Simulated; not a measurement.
# NaCaPtC6N6: a trial structure relaxed, part 2 of 4

Where does this trial cell of NaCaPtC6N6 go when cell and atoms are let free?

DFT PBE, scalar-relativistic, plane waves, PAW. The steps go on from the part before.

### Step 4. A loose first relaxation

Contents of input.yaml:

```yaml
crystal:
  lattice:
    - [0.0, 5.2835, 5.2835]
    - [5.2835, 0.0, 5.2835]
    - [5.2835, 5.2835, 0.0]
  atoms:
    - { symbol: Na, position: [0.75, 0.75, 0.75] }
    - { symbol: Ca, position: [0.0, 0.0, 0.0] }
    - { symbol: Pt, position: [0.5, 0.5, 0.5], spin: 1.0 }
    - { symbol: C, position: [0.80070029, 0.19929971, 0.19929971] }
    - { symbol: C, position: [0.19929971, 0.19929971, 0.80070029] }
    - { symbol: C, position: [0.80070029, 0.19929971, 0.80070029] }
    - { symbol: C, position: [0.19929971, 0.80070029, 0.80070029] }
    - { symbol: C, position: [0.80070029, 0.80070029, 0.19929971] }
    - { symbol: C, position: [0.19929971, 0.80070029, 0.19929971] }
    - { symbol: "N", position: [0.68997823, 0.31002177, 0.31002177] }
    - { symbol: "N", position: [0.31002177, 0.31002177, 0.68997823] }
    - { symbol: "N", position: [0.68997823, 0.31002177, 0.68997823] }
    - { symbol: "N", position: [0.31002177, 0.68997823, 0.68997823] }
    - { symbol: "N", position: [0.68997823, 0.68997823, 0.31002177] }
    - { symbol: "N", position: [0.31002177, 0.68997823, 0.31002177] }
basis:
  ecutwfc: 420
kpoints:
  mp_grid: { grid: [4, 4, 4] }
hamiltonian:
  xc: pbe
scf:
  occupations: { method: gaussian, width: 0.1 }
  lower_state_search: "off"
output:
  forces: true
  stress: true
  eigenvalues: true
  populations: true
magnetization:
  spin_polarized: true
relax:
  adjacent_minimum: "off"
  f_tol: 0.04
  max_steps: 70
  cell: { stress_tol: 0.4 }
```

Launch:

```bash
dft run input.yaml --threads 1 --pin off --max-ram 2560MiB --backend cpu --events-out ev --progress --plain --runs-dir out
```

The log of the run:

```text
Warning: RAYON_NUM_THREADS=1 ignored (pool sized by the plan → 1); use --threads N
Engine: dft, x86_64-unknown-linux-gnu
Pseudopotentials: kind: paw
Pseudopotential: Na, paw, valence charge 9, recommended cutoff 420 eV (normal), Na.paw
Pseudopotential: Ca, paw, valence charge 10, recommended cutoff 420 eV (normal), Ca.paw
Pseudopotential: Pt, paw, valence charge 18, recommended cutoff 420 eV (normal), Pt.paw
Pseudopotential: C, paw, valence charge 4, recommended cutoff 420 eV (normal), C.paw
Pseudopotential: N, paw, valence charge 5, recommended cutoff 420 eV (normal), N.paw
Functional definition: PBE
  parameter kappa = 0.804
  parameter beta = 0.06672455060314922
  exchange = pbe_x(kappa = kappa, mu = beta*pi^2/3)
  correlation = pbe_c(beta = beta)
Crystal: 15 atoms, lattice volume = 294.982 Å³
Basis set: ecut = 420 eV, 5769 PW (Γ), exchange–correlation on 100×100×100 points (8 copies of the dense FFT grid, shifted against one another)
Bands: 61, of which v1, the nominal top of the filled ones, is band 46 counted from 1 (45 counted from 0)
Symmetry: 24 space group operations
Space group: F-43m (ITA 216), of the structure as read, at distance tolerance 6.7e-5 Å
Magnetic group: BNS 216.74 (UNI 1576), of the structure as read, at distance tolerance 6.7e-5 Å
k-points: 8 of 64 (time reversal used)
Non-local potential: Na, projectors of the file, l = 0: 3, l = 1: 2, l = 2: 1
Non-local potential: Ca, projectors of the file, l = 0: 3, l = 1: 2, l = 2: 2
Non-local potential: Pt, projectors of the file, l = 0: 3, l = 1: 2, l = 2: 2, l = 3: 1
Non-local potential: C, projectors of the file, l = 0: 2, l = 1: 2, l = 2: 1
Non-local potential: N, projectors of the file, l = 0: 2, l = 1: 2, l = 2: 1
PAW form: soft (Blöchl's): semilocal exchange-correlation on the pseudo side does not see the compensation charge
PAW one-centre angular grid: Na, 110 points (default); XC on 64 Gauss nodes
PAW one-centre angular grid: Ca, 110 points (default); XC on 64 Gauss nodes
PAW one-centre angular grid: Pt, 590 points (default); XC on 64 Gauss nodes
PAW one-centre angular grid: C, 110 points (default); XC on 64 Gauss nodes
PAW one-centre angular grid: N, 110 points (default); XC on 64 Gauss nodes
Initial density: superposition of atomic densities (chi_scale 0.1, normalization cell, long waves kept (reshape's long-wave potential 0.24 eV rms))
Starting moments: Σ|m| = 1 μB on 1 of 15 sites
Initial wavefunctions: pseudopotential atomic-orbital guess
Functional: x = pbe(κ = 0.804, μ = 0.2195149727645171), c = pbe(β = 0.06672455060314922)
SCF iter   1: F=—  HF=-19677.066514 eV  |F-HF|=—  |Δ(HF+E_count)|=         —  Δρ=1.22e-1 (↑1.22e-1 ↓1.08e-1)  dr2=5.49e2  dr2_m=3.00e-1  M=0.669 μB ∫|m|=0.718 μB  β_m=0.30  ethr=3.10e-3  ⟨swp⟩=15.8  Hψ=6506  notcnv=0  defer=6
preconditioner: auto → none  [metal: Δε(μ)=0.066 eV  Ē_g=8.907 eV  σ=0.100 eV  W_gap=0.34  n_scr=58 (ndim 8)  ℏωp=16.0 eV  f_vac=0.177  D(μ)=5.62/eV (n_scr^D=26)  sad-step TF]
SCF iter   2: F=—  HF=-19634.072472 eV  |F-HF|=—  |Δ(HF+E_count)|=    4.30e1  Δρ=4.21e-2 (↑4.07e-2 ↓4.21e-2)  dr2=3.91e1  dr2_m=2.71e-1  M=0.111 μB ∫|m|=0.179 μB  β_m=0.30  ethr=3.10e-3  ⟨swp⟩=4.3  Hψ=2766  notcnv=0  defer=104
SCF iter   3: F=—  HF=-19627.175642 eV  |F-HF|=—  |Δ(HF+E_count)|=    6.90e0  Δρ=2.94e-2 (↑2.94e-2 ↓2.74e-2)  dr2=7.85e0  dr2_m=1.28e-1  M=0.991 μB ∫|m|=0.994 μB  β_m=1.00  ethr=3.10e-3  ⟨swp⟩=3.7  Hψ=2217  notcnv=0  defer=71
SCF iter   4: F=—  HF=-19625.563235 eV  |F-HF|=—  |Δ(HF+E_count)|=    1.61e0  Δρ=1.29e-2 (↑1.29e-2 ↓1.21e-2)  dr2=2.82e0  dr2_m=1.75e-2  M=0.767 μB ∫|m|=0.815 μB  β_m=0.30  ethr=3.10e-3  ⟨swp⟩=2.0  Hψ=1771  notcnv=0  defer=149
SCF iter   5: F=—  HF=-19625.057958 eV  |F-HF|=—  |Δ(HF+E_count)|=   5.05e-1  Δρ=4.44e-3 (↑4.44e-3 ↓4.40e-3)  dr2=9.43e-2  dr2_m=3.50e-3  M=0.987 μB ∫|m|=1.049 μB  β_m=1.00  ethr=3.09e-3  ⟨swp⟩=3.1  Hψ=1265  notcnv=0  defer=150
SCF iter   6: F=—  HF=-19625.078961 eV  |F-HF|=—  |Δ(HF+E_count)|=   2.10e-2  Δρ=1.99e-3 (↑1.92e-3 ↓1.99e-3)  dr2=1.89e-2  dr2_m=2.88e-4  M=0.995 μB ∫|m|=1.091 μB  β_m=1.00  ethr=1.04e-4  ⟨swp⟩=2.8  Hψ=1916  notcnv=0  defer=83
SCF iter   7: F=—  HF=-19625.085288 eV  |F-HF|=—  |Δ(HF+E_count)|=   6.33e-3  Δρ=5.27e-4 (↑5.27e-4 ↓4.49e-4)  dr2=2.41e-3  dr2_m=6.53e-5  M=0.999 μB ∫|m|=1.112 μB  β_m=0.30  ethr=2.08e-5  ⟨swp⟩=2.0  Hψ=1693  notcnv=0  defer=83
Mixer restart at iter 7: flushing history
spin-set hold released at iteration 7 (site moments contracting): the magnetisation degrees of freedom join the quasi-Newton model from the next iteration; the mixer history was flushed
SCF iter   8: F=—  HF=-19625.087484 eV  |F-HF|=—  |Δ(HF+E_count)|=   2.20e-3  Δρ=4.27e-4 (↑3.40e-4 ↓4.27e-4)  dr2=1.07e-3  dr2_m=3.90e-5  M=0.998 μB ∫|m|=1.115 μB  β_m=0.42  ethr=2.65e-6  ⟨swp⟩=2.0  Hψ=1162  notcnv=0  defer=83
SCF iter   9: F=—  HF=-19625.089202 eV  |F-HF|=—  |Δ(HF+E_count)|=   1.72e-3  Δρ=3.57e-4 (↑3.57e-4 ↓1.94e-4)  dr2=1.60e-3  dr2_m=3.23e-5  M=0.999 μB ∫|m|=1.120 μB  β_m=0.43  ethr=1.17e-6  ⟨swp⟩=2.0  Hψ=1437  notcnv=0  defer=83
SCF iter  10: F=—  HF=-19625.089886 eV  |F-HF|=—  |Δ(HF+E_count)|=   6.83e-4  Δρ=8.92e-5 (↑8.92e-5 ↓7.45e-5)  dr2=1.12e-5  dr2_m=1.19e-5  M=0.999 μB ∫|m|=1.126 μB  β_m=0.52  ethr=1.17e-6  ⟨swp⟩=2.0  Hψ=1532  notcnv=0  defer=83
SCF iter  11: F=—  HF=-19625.089784 eV  |F-HF|=—  |Δ(HF+E_count)|=   1.02e-4  Δρ=4.45e-5 (↑3.86e-5 ↓4.45e-5)  dr2=4.74e-6  dr2_m=3.77e-6  M=0.999 μB ∫|m|=1.130 μB  β_m=0.58  ethr=1.23e-8  ⟨swp⟩=2.0  Hψ=1715  notcnv=0  defer=83
SCF iter  12: F=—  HF=-19625.089786 eV  |F-HF|=—  |Δ(HF+E_count)|=   2.32e-6  Δρ=3.46e-5 (↑3.46e-5 ↓2.43e-5)  dr2=5.10e-6  dr2_m=1.48e-6  M=0.999 μB ∫|m|=1.131 μB  β_m=0.55  ethr=5.21e-9  ⟨swp⟩=2.1  Hψ=1630  notcnv=0  defer=83
SCF iter  13: F=—  HF=-19625.089786 eV  |F-HF|=—  |Δ(HF+E_count)|=   2.30e-7  Δρ=1.83e-5 (↑1.83e-5 ↓1.25e-5)  dr2=6.52e-7  dr2_m=5.31e-7  M=0.999 μB ∫|m|=1.132 μB  β_m=0.74  ethr=5.21e-9  ⟨swp⟩=2.0  Hψ=1140  notcnv=0  defer=83
iter 14 did not close the SCF: its close was put off for a magnetic moment that had not settled (scf_convergence_deferred on its scf_iter line)
SCF iter  14: F=-19625.089787 eV  HF=-19625.089787 eV  |F-HF|=5.73e-9  |Δ(HF+E_count)|=   4.82e-7  Δρ=5.04e-6 (↑5.04e-6 ↓3.35e-6)  dr2=3.02e-8  dr2_m=4.30e-8  M=0.999 μB ∫|m|=1.133 μB  β_m=0.82  ethr=1.10e-10  ⟨swp⟩=11.9  Hψ=5714  notcnv=0
iter 15 did not close the SCF: its close was put off until two iterations running show no level that it waits for move by more than its bar (scf_convergence_deferred on its scf_iter line)
SCF iter  15: F=-19625.089787 eV  HF=-19625.089787 eV  |F-HF|=6.84e-10  |Δ(HF+E_count)|=   4.74e-8  Δρ=7.41e-7 (↑7.41e-7 ↓6.11e-7)  dr2=1.23e-9  dr2_m=8.74e-10  M=0.999 μB ∫|m|=1.134 μB  β_m=0.74  ethr=3.32e-11  ⟨swp⟩=2.0  Hψ=3347  notcnv=0
SCF iter  16: F=-19625.089787 eV  HF=-19625.089787 eV  |F-HF|=1.24e-10  |Δ(HF+E_count)|=  6.11e-10  Δρ=1.66e-7 (↑1.66e-7 ↓1.11e-7)  dr2=1.39e-10  dr2_m=2.87e-11  M=0.999 μB ∫|m|=1.134 μB  ethr=1.35e-12  ⟨swp⟩=1.0  Hψ=2606  notcnv=0
SCF 1 converged in 16 iterations: F = -19625.089787 eV  dr2 = 1.39e-10
relax step   1: F+E_penalty+E_count = -19625.08978689 eV  Δ(F+E_penalty+E_count) = +0.000e0 eV  max|allowed force component| = 4.140e0 eV/Å  Δτ_max = 0.0000 Å  P = +14.317 GPa  Ω = 294.982 Å³  (16 SCF iters, dr2 threshold 1.00e-7 eV, accepted)
[... from here on, the SCF cycles and remarks between the steps are left out ...]
relax step   2: F+E_penalty+E_count = -19629.17762037 eV  Δ(F+E_penalty+E_count) = -4.088e0 eV  max|allowed force component| = 4.497e-1 eV/Å  Δτ_max = 0.1281 Å  P = +5.177 GPa  Ω = 340.878 Å³  energy of the carried Pulay correction = -7.891e-2 eV  (11 SCF iters, dr2 threshold 1.50e-6 eV, accepted)
relax step   3: F+E_penalty+E_count = -19629.74253213 eV  Δ(F+E_penalty+E_count) = -5.649e-1 eV  max|allowed force component| = 3.288e-1 eV/Å  Δτ_max = 0.0408 Å  P = +1.072 GPa  Ω = 366.826 Å³  energy of the carried Pulay correction = -1.187e-1 eV  (9 SCF iters, dr2 threshold 1.50e-6 eV, accepted)
relax step   4: F+E_penalty+E_count = -19629.80431255 eV  Δ(F+E_penalty+E_count) = -6.178e-2 eV  max|allowed force component| = 8.021e-2 eV/Å  Δτ_max = 0.0274 Å  P = +0.168 GPa  Ω = 376.852 Å³  energy of the carried Pulay correction = -1.333e-1 eV  (9 SCF iters, dr2 threshold 1.50e-6 eV, accepted)
relax step   5: F+E_penalty+E_count = -19629.80425202 eV  Δ(F+E_penalty+E_count) = +6.053e-5 eV  max|allowed force component| = 1.400e-2 eV/Å  Δτ_max = 0.0059 Å  P = -0.003 GPa  Ω = 378.618 Å³  energy of the carried Pulay correction = -1.358e-1 eV  (8 SCF iters, dr2 threshold 4.02e-7 eV, accepted)
relax step   6: F+E_penalty+E_count = -19630.25613004 eV  Δ(F+E_penalty+E_count) = -4.519e-1 eV  max|allowed force component| = 4.044e-2 eV/Å  Δτ_max = 0.0000 Å  P = +1.394 GPa  Ω = 378.618 Å³  stress off target by 1.39e0 GPa  SCF on the basis re-selected at this cell (its energy is not comparable with the rows above)  (8 SCF iters)
relax step   7: F+E_penalty+E_count = -19630.30250023 eV  Δ(F+E_penalty+E_count) = -4.637e-2 eV  max|allowed force component| = 2.889e-2 eV/Å  Δτ_max = 0.0167 Å  P = +0.386 GPa  Ω = 390.415 Å³  energy of the carried Pulay correction = -1.921e-2 eV  (9 SCF iters, dr2 threshold 1.50e-6 eV, accepted)
relax step   8: F+E_penalty+E_count = -19630.32200378 eV  Δ(F+E_penalty+E_count) = -1.950e-2 eV  max|allowed force component| = 2.766e-2 eV/Å  Δτ_max = 0.0000 Å  P = +0.392 GPa  Ω = 390.415 Å³  stress off target by 3.92e-1 GPa  SCF on the basis re-selected at this cell (its energy is not comparable with the rows above)  (8 SCF iters)
basis re-selected at this cell: Δ(F+E_penalty+E_count) = -1.950e-2 eV, ΔP = +0.007 GPa vs the last step (what re-selecting the basis moved, of the pressure what is left beyond the Pulay correction that the steps carried, after the strain that the cell walked since its last selection, with what the two solves' SCF thresholds leave and, on support functions, any second-order correction that the steps lacked; it is no measure of the basis error at this ecutwfc). This SCF's stress stands 3.92e-1 GPa from its target on what of the cell is left free (relax.cell.stress_tol is 4.00e-1 GPa) and its largest allowed force component is 2.77e-2 eV/Å (relax.f_tol is 4.00e-2 eV/Å): within both
SCF converged after 8 iterations
Magnetization: 1.0000 μB (46.0000 up, 45.0000 down)
Absolute magnetization: 1.1409 μB (∫|ρ↑−ρ↓|, with the PAW one-centre terms)
Spin contamination: 0.0028 ħ² per cell (⟨S²⟩ above its minimum at these occupations)
Per-site moments (μB) at R_I (Å): [(-5.308734696521308e-5, 1.698105891619303), (0.0037429986893602455, 1.0529140323628978), (0.5466044959433962, 0.8577104036552552), (0.0025941966996577714, 0.4822660388364523), (0.0025941966996577844, 0.4822660388364523), (0.0025941966996577246, 0.48226603883645214), (0.0025941966996577835, 0.48226603883645214), (0.002594196699657789, 0.48226603883645214), (0.0025941966996577957, 0.4822660388364523), (0.031864600204150426, 0.4822660388364523), (0.03186460020415051, 0.4822660388364523), (0.031864600204150474, 0.48226603883645214), (0.03186460020415047, 0.48226603883645214), (0.03186460020415049, 0.48226603883645214), (0.031864600204150495, 0.4822660388364523)]
Free energy (F): -19630.322004 eV
Harris-Foulkes:  -19630.322004 eV  (|F-HF|=5.90e-8)
Internal energy: -19630.267710 eV  (E = F + TS)
E sigma→0 (E₀):  -19630.294857 eV
Entropy (-TS):   -0.054294 eV (-3.620 meV/atom)
Fermi energy:    1.754526 eV
--- Per-component energies (eV) ---
  E_band       = -1408.786271
  E_kinetic    = 2308.070782
  E_local      = -11759.308059  (includes V_loc(G=0)·N_el)
  E_nonlocal   = 832.391407
  E_hartree    = 4531.413602
  E_xc         = -1064.609577
  E_vxc        = -1307.896567  (∫ρ·V_xc dr)
  E_paw        = -11933.104225  (= ΣΔE_a)
  E_vpaw       = -544.869605  (= ΣTr[D̂ρ^β])
  E_aug_tail   = 0.000897  (compensation charges beyond the density's cutoff)
  E_ewald      = -2545.122537
  E_smearing   = -0.054294  (= −TS)
  E_closure    = 0.000000  (closes the sum)
  Σ components = -19630.322004   (vs F -19630.322004, Δ=0.00e0)
--- Forces (eV/Å), atoms counted from 1 ---
  atom   1  Na     0.00000000    -0.00000000    -0.00000000
  atom   2  Ca    -0.00000000     0.00000000     0.00000000
  atom   3  Pt     0.00000000    -0.00000000    -0.00000000
  atom   4  C     -0.01561347    -0.00000000    -0.00000000
  atom   5  C      0.00000000    -0.00000000    -0.01561347
  atom   6  C     -0.00000000     0.01561347    -0.00000000
  atom   7  C      0.01561347     0.00000000     0.00000000
  atom   8  C     -0.00000000     0.00000000     0.01561347
  atom   9  C      0.00000000    -0.01561347     0.00000000
  atom  10  N      0.02765598     0.00000000     0.00000000
  atom  11  N     -0.00000000     0.00000000     0.02765598
  atom  12  N     -0.00000000    -0.02765598    -0.00000000
  atom  13  N     -0.02765598    -0.00000000     0.00000000
  atom  14  N      0.00000000     0.00000000    -0.02765598
  atom  15  N     -0.00000000     0.02765598    -0.00000000
  max |Σ_I F_I| component: 1.39e-17 eV/Å
--- Stress (GPa, compression-positive) ---
        0.392284      -0.000000       0.000000
       -0.000000       0.392284      -0.000000
        0.000000      -0.000000       0.392284
  P = ⅓ Tr σ = 0.3923 GPa (3.923 kbar)
--- Band table (eV; the first three rows and the last of 16) ---
  k-point 0 ↑: bands = ["-99.4603", "-53.8251", "-53.6847", "-53.6847", "-53.6847", "-38.7452", "-25.7206", "-25.7206", "-25.7206", "-19.7991", "-19.7991", "-19.7991", "-17.5443", "-17.3066", "-17.3066", "-17.2960", "-17.2960", "-17.2960", "-9.0419", "-8.4524", "-8.4524", "-6.7139", "-6.7139", "-6.7139", "-5.0772", "-5.0772", "-5.0772", "-3.9631", "-3.4504", "-3.4504", "-3.4504", "-3.3233", "-3.3233", "-3.3233", "-3.0121", "-3.0121", "-2.9299", "-2.9299", "-2.9299", "-2.5244", "-2.5244", "-2.5244", "-2.0462", "-2.0462", "-2.0462", "1.7527", "1.7527", "2.5156", "3.5556", "3.5556", "3.5556", "4.3670", "4.3670", "4.3670", "5.1718", "5.1718", "5.1718", "5.8745", "6.1561", "6.1561", "6.1561"]
[... 3 lines left out ...]
--- Relaxed structure (6 steps of the walk, 6 accepted, 2 SCFs on fresh bases) ---
  F+E_penalty+E_count = -19630.32200378 eV   max|allowed force component| = 2.766e-2 eV/Å   (the final SCF, on the basis selected at the relaxed cell)
  cell:  # Å, volume = 390.4151 Å³
    - [1.3120582984706151e-33, 5.800946605708135, 5.800946605708135]
    - [5.800946605708135, -2.473564276406767e-32, 5.800946605708135]
    - [5.800946605708135, 5.800946605708135, -1.4748713579592313e-32]
  atoms:
    - { symbol: Na, position: [0.7500000000000001, 0.7500000000000001, 0.7500000000000001] }
    - { symbol: Ca, position: [-6.019355299751379e-20, 5.089091298881494e-19, -2.736070590797367e-20] }
    - { symbol: Pt, position: [0.5, 0.5, 0.5] }
    - { symbol: C, position: [0.7799911773172832, 0.22000882268271688, 0.22000882268271682] }
    - { symbol: C, position: [0.22000882268271688, 0.22000882268271688, 0.7799911773172832] }
    - { symbol: C, position: [0.7799911773172833, 0.2200088226827167, 0.7799911773172834] }
    - { symbol: C, position: [0.2200088226827167, 0.7799911773172833, 0.7799911773172834] }
    - { symbol: C, position: [0.7799911773172833, 0.7799911773172833, 0.2200088226827167] }
    - { symbol: C, position: [0.22000882268271688, 0.7799911773172832, 0.22000882268271682] }
    - { symbol: N, position: [0.6792205729155595, 0.3207794270844405, 0.3207794270844405] }
    - { symbol: N, position: [0.3207794270844405, 0.3207794270844405, 0.6792205729155595] }
    - { symbol: N, position: [0.6792205729155596, 0.3207794270844404, 0.6792205729155596] }
    - { symbol: N, position: [0.3207794270844404, 0.6792205729155596, 0.6792205729155596] }
    - { symbol: N, position: [0.6792205729155596, 0.6792205729155596, 0.3207794270844404] }
    - { symbol: N, position: [0.3207794270844405, 0.6792205729155595, 0.3207794270844405] }
--- Löwdin populations: 15 sites ---
  site symbol       q [e]    m [muB]
     0     Na      8.0920    -0.0003
     1     Ca      8.4384     0.0062
     2     Pt     16.7694     0.5344
     3      C      4.2294    -0.0103
     4      C      4.2294    -0.0103
     5      C      4.2294    -0.0103
     6      C      4.2294    -0.0103
     7      C      4.2294    -0.0103
     8      C      4.2294    -0.0103
     9      N      5.2424     0.0796
    10      N      5.2424     0.0796
    11      N      5.2424     0.0796
    12      N      5.2424     0.0796
    13      N      5.2424     0.0796
    14      N      5.2424     0.0796
  spilling = 0.009550 (of n_electrons = 91.000000)
```

Wall time 79 s (1 thread of AMD EPYC 9R45 (Zen 5), shared host); peak memory 0.83 GiB.

Relaxation path:

```csv
step,energy from step 1 (eV/cell),largest force component (eV/Å),pressure (GPa),volume (Å³)
1,0.0000,4.1404,14.32,294.98
2,-4.0878,0.4497,5.18,340.88
3,-4.6527,0.3288,1.07,366.83
4,-4.7145,0.0802,0.17,376.85
5,-4.7145,0.0140,0.00,378.62
6,-5.1663,0.0404,1.39,378.62
7,-5.2127,0.0289,0.39,390.42
8,-5.2322,0.0277,0.39,390.42
```

Step 1 is the start. Steps 6, 8 each repeat the geometry before them on a plane-wave basis chosen anew, so the energy can jump there without any move.

|  | before | after | change |
| --- | --- | --- | --- |
| a (Å) | 7.472 | 8.204 | +9.8 % |
| b (Å) | 7.472 | 8.204 | +9.8 % |
| c (Å) | 7.472 | 8.204 | +9.8 % |
| volume (Å³/atom) | 19.67 | 26.03 | +32.4 % |
| shortest distance (Å) | 1.170 | 1.169 | -0.1 % |
| space group (0.01 Å) | F-43m | F-43m | same |

The run keeps the 24 symmetry operations of the start, so it could not have lowered the symmetry.

By site:

| atom | moment in the atom's sphere (μB) | Löwdin electrons |
| --- | --- | --- |
| Na1 | 0.00 | 8.09 |
| Ca2 | 0.00 | 8.44 |
| Pt3 | 0.55 | 16.77 |
| C4 | 0.00 | 4.23 |
| C5 | 0.00 | 4.23 |
| C6 | 0.00 | 4.23 |
| C7 | 0.00 | 4.23 |
| C8 | 0.00 | 4.23 |
| C9 | 0.00 | 4.23 |
| N10 | 0.03 | 5.24 |
| N11 | 0.03 | 5.24 |
| N12 | 0.03 | 5.24 |
| N13 | 0.03 | 5.24 |
| N14 | 0.03 | 5.24 |
| N15 | 0.03 | 5.24 |

The Löwdin counts miss 0.87 of the 91 electrons, which the atomic orbitals do not span, so they are no charges.

(Continued in part 3 of 4.)
